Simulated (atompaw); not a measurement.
**Nb: related potentials compared**

Aim: generate and test one potential in full, then change a few of its settings and see what happens to hardness, ghosts and scattering.

Program: atompaw 4.2.0.5. Reference atom: PBE, scalar-relativistic, spherical and spin-unpolarised. All values are calculated.

2 further runs of the same task are left out: 2 that didn't finish.

### Step 1. The design

The settings as typed:

| Quantity | Value |
| --- | --- |
| element | niobium (Nb, Z = 41) |
| type | PAW |
| frozen core | [Ar] 3d10 |
| valence charge | 13 |
| reference configuration | 4s2 4p6 4d4 5s0 5p0 (charge +1) |
| partial waves | 4s (bound): rc 1.58 bohr; 5s (bound, empty): rc 2.70 bohr; 4p (bound): rc 1.50 bohr; 5p (bound, empty): rc 2.70 bohr; 4d (bound): rc 2.70 bohr; 4d channel at 0.35 Ry: rc 2.70 bohr |
| local potential | troulliermartins scheme with l = 3 at 0 Ry, radius 2.45 bohr |
| core correction | smooth core density matched at 1.55 bohr |
| augmentation charge | besselshape compensation charge, radius 2.10 bohr; PAW radius 2.70 bohr; waves and projectors: custom polynom2 7 10 vanderbiltortho |

The outer shells as boxes (Hund's rule for the drawing; the calculation is spin-unpolarised):

```
[Ar] core
3d [↑↓][↑↓][↑↓][↑↓][↑↓]
4s [↑↓]
4p [↑↓][↑↓][↑↓]
4d [↑ ][↑ ][↑ ][↑ ][  ]
5s [  ]
5p [  ][  ][  ]
```

### Step 2. Generation of the first potential

Nb.input

```
Nb 41
GGA-PBE scalarrelativistic loggrid 1500 logderivrange -7 5 301
5 5 4 0 0 0
5 0 0
5 1 0
4 2 4
0 0 0
c
c
c
v
v
c
c
v
v
c
v
2
2.70 2.10 2.45 1.55
n
n
y
0.35
n
custom polynom2 7 10 vanderbiltortho besselshape
3 0 troulliermartins
1.58
2.70
1.50
2.70
2.70
2.70
PWSCFOUT
UPFDX 0.0125d0 UPFXMIN -7.d0 UPFZMESH 41.d0
END
```

Started as:

```sh
$ atompaw < Nb.input > Nb.log
```

What the program wrote to the file Nb (summary file):

```text
 Completed calculations for Nb (AE)

 Exchange-correlation type: GGA, Perdew-Burke-Ernzerhof

 Radial integration grid is logarithmic 
 r0 =   2.0915511E-04 h =   8.5753594E-03   n =      1500 rmax =   8.0000000E+01

 Scalar relativistic calculation

 AEatom converged in  30 iterations
   nz     =  41.00
   delta  =       7.263045431448E-16

 All Electron Orbital energies:         
  n  l      occupancy      energy
  1  0      2.0000000E+00 -1.3828786E+03
  2  0      2.0000000E+00 -1.9382877E+02
  3  0      2.0000000E+00 -3.2729435E+01
  4  0      2.0000000E+00 -4.7632992E+00
  5  0      0.0000000E+00 -6.9243236E-01
  2  1      6.0000000E+00 -1.7311956E+02
  3  1      6.0000000E+00 -2.5959335E+01
  4  1      6.0000000E+00 -3.0113475E+00
  5  1      0.0000000E+00 -4.2273696E-01
  3  2      1.0000000E+01 -1.4893474E+01
  4  2      4.0000000E+00 -6.8416300E-01

 Total energy
   Total                    :    -7638.73641955750827

 ---
 Completed calculations for Nb (SC)

 Exchange-correlation type: GGA, Perdew-Burke-Ernzerhof

 Radial integration grid is logarithmic 
 r0 =   2.0915511E-04 h =   8.5753594E-03   n =      1500 rmax =   8.0000000E+01

 Scalar relativistic calculation

 SCatom converged in   4 iterations
   nz     =  41.00
   delta  =       1.431554638260E-16

 Valence Electron Orbital energies:         
  n  l      occupancy      energy
   4  0      2.0000000E+00 -4.7632992E+00
   5  0      0.0000000E+00 -6.9243236E-01
   4  1      6.0000000E+00 -3.0113475E+00
   5  1      0.0000000E+00 -4.2273696E-01
   4  2      4.0000000E+00 -6.8416300E-01

 Total energy
   Total                    :    -7638.73641955742460
   Valence                  :     -333.02882828987373

 PAW parameters: 
       lmax =            2
         rc =    2.7038723454355496     
        irc =         1105
   rc_shape =    2.1085018795352011     
    rc_vloc =    2.4604600447285598     
    rc_core =    1.5617474960010551     
   Vloc: Norm-conserving Troullier-Martins with l= 3;e=   0.0000E+00
   Projector type: improved polynomial pseudization + Vanderbilt ortho.
   Bessel compensation charge shape zeroed at   2.1085E+00

 Number of basis functions     6
 No.   n  nodes  l      Energy         Cp coeff         Occ
  1    4    3    0   -0.4763299E+01  0.5458516E+00  0.2000000E+01
  2    5    4    0   -0.6924324E+00  0.3077662E+01  0.0000000E+00
  3    4    2    1   -0.3011348E+01  0.1658764E+01  0.6000000E+01
  4    5    3    1   -0.4227370E+00  0.1018216E+02  0.0000000E+00
  5    4    1    2   -0.6841630E+00  0.2914561E+00  0.4000000E+01
  6  999    2    2    0.3500000E+00 -0.1436003E+01  0.0000000E+00

 Eigenvalues of overlap operator (in the basis of projectors):
    1        2.39708288E-01
    2        4.81799816E-01
    3        3.78101863E+00
    4        5.10879795E+01
    5        3.27390415E+02
    6        1.45603581E+03

 Orbital leakage outside PAW augmentation regions
   orb  is_core?  %out_of_sphere
   1 0    T           0.00
   2 0    T           0.00
   3 0    T           0.00
   4 0    F           0.26
   5 0    F          71.02
   2 1    T           0.00
   3 1    T           0.00
   4 1    F           1.16
   5 1    F          88.19
   3 2    T           0.00
   4 2    F          21.25

 Summary of PAW energies
   Total valence energy     :   -333.02865681109881
   Smooth energy            :     14.98040716603867
   One center               :   -348.00906397713749
   Smooth kinetic           :     29.21700574780263
   Vloc energy              :    -14.14870289757187
   Smooth exch-corr         :    -12.16009957588136
   One-center xc            :   -224.92422042047619
```

Run time: 5.2 s. Hardware: 1 thread, shared host.

Partial waves on a coarse radial grid (AE all-electron, PS pseudo):

```
r (bohr)    5p AE   5p PS
   0.104  -0.0787  0.0005
   0.208   0.0638  0.0020
   0.312   0.1377  0.0044
   0.415   0.1013  0.0079
   0.519   0.0112  0.0125
   0.623  -0.0847  0.0182
   0.727  -0.1618  0.0251
   0.831  -0.2116  0.0333
   0.935  -0.2338  0.0429
   1.038  -0.2321  0.0538
   1.142  -0.2112  0.0663
   1.246  -0.1763  0.0805
   1.350  -0.1317  0.0963
   1.454  -0.0811  0.1140
   1.558  -0.0274  0.1335
   1.662   0.0271  0.1548
   1.765   0.0804  0.1779
   1.869   0.1325  0.2031
   1.973   0.1820  0.2301
   2.077   0.2285  0.2587
   2.181   0.2716  0.2886
   2.285   0.3112  0.3194
   2.388   0.3468  0.3499
   2.492   0.3792  0.3800
   2.596   0.4081  0.4082
   2.700   0.4336  0.4336
```

### Step 3. Scattering by logarithmic derivatives

Taken from the files of the generation run. The phase is arctan(r·u′/u) with u = r·R, unwrapped, with energies in Ry. A pole is an energy at which the radial function vanishes at the test radius. The pseudo phase is shifted by a multiple of π to meet the all-electron one at the reference energy. Levels narrower than the energy grid can be missing from the poles. The last column is the largest difference on the grid between −1 and +1 Ry.

```tsv
channel	radius (bohr)	reference (Ry)	poles AE	poles PS	window around the reference with phases within 0.05 rad (Ry)	largest difference near zero (rad)
s	2.70	-0.69	-4.72, 2.08	-4.72, 1.59	below 1.6	0.030
p	2.70	-0.42	-2.91, 3.27	-2.91, 2.40	below 0.3	0.074
d	2.70	-0.68	-0.15	-0.15	below 1.9	0.001
```

Phases (rad) along the scan:

```
E (Ry)    p AE    p PS    s AE    s PS
 -7.00   1.417   1.414   1.411   1.410
 -6.52   1.409   1.407   1.403   1.401
 -6.04   1.401   1.398   1.391   1.390
 -5.56   1.391   1.388   1.375   1.373
 -5.08   1.378   1.375   1.333   1.330
 -4.60   1.361   1.358  -1.699  -1.701
 -4.12   1.336   1.333  -1.766  -1.768
 -3.64   1.284   1.280  -1.795  -1.797
 -3.16   0.740   0.728  -1.825  -1.827
 -2.68  -1.709  -1.711  -1.863  -1.866
 -2.20  -1.795  -1.798  -1.919  -1.923
 -1.72  -1.854  -1.857  -2.011  -2.015
 -1.24  -1.926  -1.928  -2.194  -2.197
 -0.76  -2.041  -2.042  -2.669  -2.669
 -0.28  -2.277  -2.278  -3.689  -3.698
  0.20  -2.896  -2.923  -4.277  -4.296
  0.68  -3.865  -3.939  -4.495  -4.521
  1.16  -4.315  -4.382  -4.602  -4.637
  1.64  -4.497  -4.563  -4.668  -4.720
  2.12  -4.592  -4.666  -4.716  -4.799
  2.60  -4.653  -4.743  -4.755  -4.914
  3.08  -4.698  -4.818  -4.792  -5.239
  3.56  -4.734  -4.914  -4.831  -6.980
  4.04  -4.767  -5.087  -4.877  -7.585
  4.52  -4.801  -5.591  -4.941  -7.722
  5.00  -4.839  -6.887  -5.044  -7.786
```

### Step 4. Cutoff and ghost test in a Bessel basis

A separate test, outside the generator: the pseudo-atom's Hamiltonian at the reference potential is diagonalised in spherical Bessel functions j_l(qr) that vanish at 20 bohr, with q² up to the cutoff.

All-electron valence levels (Ry): 4s -4.7633, 5s -0.6924, 4p -3.0113, 5p -0.4227, 4d -0.6842. The lowest levels of each channel (Ry) by cutoff; the last column sums, over occupied levels, occupation times the distance from the level at 400 Ry. A positive value at high cutoff is not a bound level.

```
cutoff (Ry)     s #1     s #2     p #1     p #2     d #1     f #1  Σ f·Δε (mRy)
          8  -4.6309  -0.6916  -1.8006  -0.4208  -0.6390  -0.0610        7709.7
         12  -4.7529  -0.6923  -2.8392  -0.4225  -0.6713  -0.0611        1105.4
         18  -4.7632  -0.6924  -3.0010  -0.4226  -0.6807  -0.0611          76.1
         25  -4.7632  -0.6924  -3.0107  -0.4227  -0.6822  -0.0612          11.6
         30  -4.7632  -0.6924  -3.0108  -0.4227  -0.6833  -0.0612           6.8
         35  -4.7632  -0.6924  -3.0110  -0.4227  -0.6834  -0.0612           5.5
         45  -4.7633  -0.6924  -3.0111  -0.4227  -0.6839  -0.0612           2.7
         55  -4.7633  -0.6924  -3.0111  -0.4227  -0.6840  -0.0612           2.1
         70  -4.7633  -0.6924  -3.0112  -0.4227  -0.6841  -0.0612           1.3
         90  -4.7633  -0.6924  -3.0112  -0.4227  -0.6841  -0.0612           1.0
        110  -4.7633  -0.6924  -3.0112  -0.4227  -0.6842  -0.0612           0.7
        400  -4.7633  -0.6924  -3.0113  -0.4227  -0.6842  -0.0612           0.0
```

The sum stays within 10 mRy from 30 Ry and within 1 mRy from 90 Ry. The sum leaves out empty levels, which can need more. Ghost test: no level below the all-electron spectrum of its channel (s, p, d, f tested).

### Step 5. Changed: waves 4s (bound): rc 1.84 bohr

Edit Nb.input of step 2 so:

```diff
@@ -27,3 +27,3 @@
 3 0 troulliermartins
-1.58
+1.84
 2.70
```

Started as:

```sh
$ atompaw < Nb.input > Nb.log
```

The output, the file Nb (summary file):

```text
 Completed calculations for Nb (AE)

 Exchange-correlation type: GGA, Perdew-Burke-Ernzerhof

 Radial integration grid is logarithmic 
 r0 =   2.0915511E-04 h =   8.5753594E-03   n =      1500 rmax =   8.0000000E+01

 Scalar relativistic calculation

 AEatom converged in  30 iterations
   nz     =  41.00
   delta  =       7.263045431448E-16

[... all-electron levels as in step 2 ...]

 Total energy
   Total                    :    -7638.73641955750827

 ---
 Completed calculations for Nb (SC)

 Exchange-correlation type: GGA, Perdew-Burke-Ernzerhof

 Radial integration grid is logarithmic 
 r0 =   2.0915511E-04 h =   8.5753594E-03   n =      1500 rmax =   8.0000000E+01

 Scalar relativistic calculation

 SCatom converged in   4 iterations
   nz     =  41.00
   delta  =       1.431554638260E-16

 Valence Electron Orbital energies:         
  n  l      occupancy      energy
   4  0      2.0000000E+00 -4.7632992E+00
   5  0      0.0000000E+00 -6.9243236E-01
   4  1      6.0000000E+00 -3.0113475E+00
   5  1      0.0000000E+00 -4.2273696E-01
   4  2      4.0000000E+00 -6.8416300E-01

 Total energy
   Total                    :    -7638.73641955742460
   Valence                  :     -333.02882828987373

 PAW parameters: 
       lmax =            2
         rc =    2.7038723454355496     
        irc =         1105
   rc_shape =    2.1085018795352011     
    rc_vloc =    2.4604600447285598     
    rc_core =    1.5617474960010551     
   Vloc: Norm-conserving Troullier-Martins with l= 3;e=   0.0000E+00
   Projector type: improved polynomial pseudization + Vanderbilt ortho.
   Bessel compensation charge shape zeroed at   2.1085E+00

 Number of basis functions     6
 No.   n  nodes  l      Energy         Cp coeff         Occ
  1    4    3    0   -0.4763299E+01  0.5377042E+00  0.2000000E+01
  2    5    4    0   -0.6924324E+00  0.3066717E+01  0.0000000E+00
  3    4    2    1   -0.3011348E+01  0.1658764E+01  0.6000000E+01
  4    5    3    1   -0.4227370E+00  0.1018216E+02  0.0000000E+00
  5    4    1    2   -0.6841630E+00  0.2914561E+00  0.4000000E+01
  6  999    2    2    0.3500000E+00 -0.1436003E+01  0.0000000E+00

 Eigenvalues of overlap operator (in the basis of projectors):
    1        2.39435720E-01
    2        4.81799816E-01
    3        3.78101863E+00
    4        4.65301167E+01
    5        3.27390415E+02
    6        1.45603581E+03

 Orbital leakage outside PAW augmentation regions
   orb  is_core?  %out_of_sphere
   1 0    T           0.00
   2 0    T           0.00
   3 0    T           0.00
   4 0    F           0.26
   5 0    F          71.02
   2 1    T           0.00
   3 1    T           0.00
   4 1    F           1.16
   5 1    F          88.19
   3 2    T           0.00
   4 2    F          21.25

 Summary of PAW energies
   Total valence energy     :   -333.02865889639759
   Smooth energy            :     14.83516441912774
   One center               :   -347.86382331552534
   Smooth kinetic           :     29.30584079675662
   Vloc energy              :    -14.24797090280415
   Smooth exch-corr         :    -12.19897495665256
   One-center xc            :   -224.88534503970499
```

It took 5.2 s on 1 thread, shared host.

With this change the loose cutoff stays at 30 Ry and there is no bound ghost.

### Step 6. Now with waves 4s (bound): rc 2.46 bohr

Edit Nb.input of step 5 so:

```diff
@@ -27,3 +27,3 @@
 3 0 troulliermartins
-1.84
+2.46
 2.70
```

Started as:

```sh
$ atompaw < Nb.input > Nb.log
```

Output in the file Nb (summary file):

```text
 Completed calculations for Nb (AE)

 Exchange-correlation type: GGA, Perdew-Burke-Ernzerhof

 Radial integration grid is logarithmic 
 r0 =   2.0915511E-04 h =   8.5753594E-03   n =      1500 rmax =   8.0000000E+01

 Scalar relativistic calculation

 AEatom converged in  30 iterations
   nz     =  41.00
   delta  =       7.263045431448E-16

[... all-electron levels as in step 2 ...]

 Total energy
   Total                    :    -7638.73641955750827

 ---
 Completed calculations for Nb (SC)

 Exchange-correlation type: GGA, Perdew-Burke-Ernzerhof

 Radial integration grid is logarithmic 
 r0 =   2.0915511E-04 h =   8.5753594E-03   n =      1500 rmax =   8.0000000E+01

 Scalar relativistic calculation

 SCatom converged in   4 iterations
   nz     =  41.00
   delta  =       1.431554638260E-16

 Valence Electron Orbital energies:         
  n  l      occupancy      energy
   4  0      2.0000000E+00 -4.7632992E+00
   5  0      0.0000000E+00 -6.9243236E-01
   4  1      6.0000000E+00 -3.0113475E+00
   5  1      0.0000000E+00 -4.2273696E-01
   4  2      4.0000000E+00 -6.8416300E-01

 Total energy
   Total                    :    -7638.73641955742460
   Valence                  :     -333.02882828987373

 PAW parameters: 
       lmax =            2
         rc =    2.7038723454355496     
        irc =         1105
   rc_shape =    2.1085018795352011     
    rc_vloc =    2.4604600447285598     
    rc_core =    1.5617474960010551     
   Vloc: Norm-conserving Troullier-Martins with l= 3;e=   0.0000E+00
   Projector type: improved polynomial pseudization + Vanderbilt ortho.
   Bessel compensation charge shape zeroed at   2.1085E+00

 Number of basis functions     6
 No.   n  nodes  l      Energy         Cp coeff         Occ
  1    4    3    0   -0.4763299E+01  0.3847795E+01  0.2000000E+01
  2    5    4    0   -0.6924324E+00  0.8609314E-01  0.0000000E+00
  3    4    2    1   -0.3011348E+01  0.1658764E+01  0.6000000E+01
  4    5    3    1   -0.4227370E+00  0.1018216E+02  0.0000000E+00
  5    4    1    2   -0.6841630E+00  0.2914561E+00  0.4000000E+01
  6  999    2    2    0.3500000E+00 -0.1436003E+01  0.0000000E+00

 Eigenvalues of overlap operator (in the basis of projectors):
    1        4.81799816E-01
    2        1.66546774E+00
    3        3.78101863E+00
    4        3.27390415E+02
    5        1.45603581E+03
    6        6.03694533E+03

 Orbital leakage outside PAW augmentation regions
   orb  is_core?  %out_of_sphere
   1 0    T           0.00
   2 0    T           0.00
   3 0    T           0.00
   4 0    F           0.26
   5 0    F          71.02
   2 1    T           0.00
   3 1    T           0.00
   4 1    F           1.16
   5 1    F          88.19
   3 2    T           0.00
   4 2    F          21.25

 Summary of PAW energies
   Total valence energy     :   -333.02868651345074
   Smooth energy            :     18.84063683141432
   One center               :   -351.86932334486505
   Smooth kinetic           :     24.14221133605020
   Vloc energy              :    -10.26667281268768
   Smooth exch-corr         :     -7.94893423873208
   One-center xc            :   -229.13538575762547
```

Run time: 5.2 s. Hardware: 1 thread, shared host.

With this change the loose cutoff stays at 30 Ry and there is no bound ghost.

### Step 7. Results

Cutoffs, loose and tight: the cutoffs (Ry, on a coarse ladder) from which the occupation-weighted sum of valence levels, in a spherical-Bessel basis at the reference potential, stays within 10 and 1 mRy of its value at 400 Ry; empty and scattering waves don't count. The number of plane waves in a given cell goes as the cutoff to the power 3/2; it is given for the loose cutoff, relative to the first potential. The phase difference is the largest within 1 Ry of zero, over the channels with partial waves.

```csv
change,outcome,"cutoff, loose","cutoff, tight","plane waves, relative",bound ghosts,phase difference near zero (rad),lowest overlap eigenvalue (Bessel basis)
first potential,generated,30 Ry,90 Ry,1.00,none,0.074,0.338
waves 4s (bound): rc 1.84 bohr,generated,30 Ry,90 Ry,1.00,none,0.074,0.338
waves 4s (bound): rc 2.46 bohr,generated,30 Ry,90 Ry,1.00,none,0.074,0.460
```

**Reading.** 

The first potential by itself. The potential is soft on the atom at that tolerance: the looser tolerance needs 30 Ry. The tighter tolerance needs 90 Ry, and converged work needs a cutoff nearer that. It is free of bound ghosts as far as tested. Of the channels read, p scatters worst near zero energy, by up to 0.07 rad.
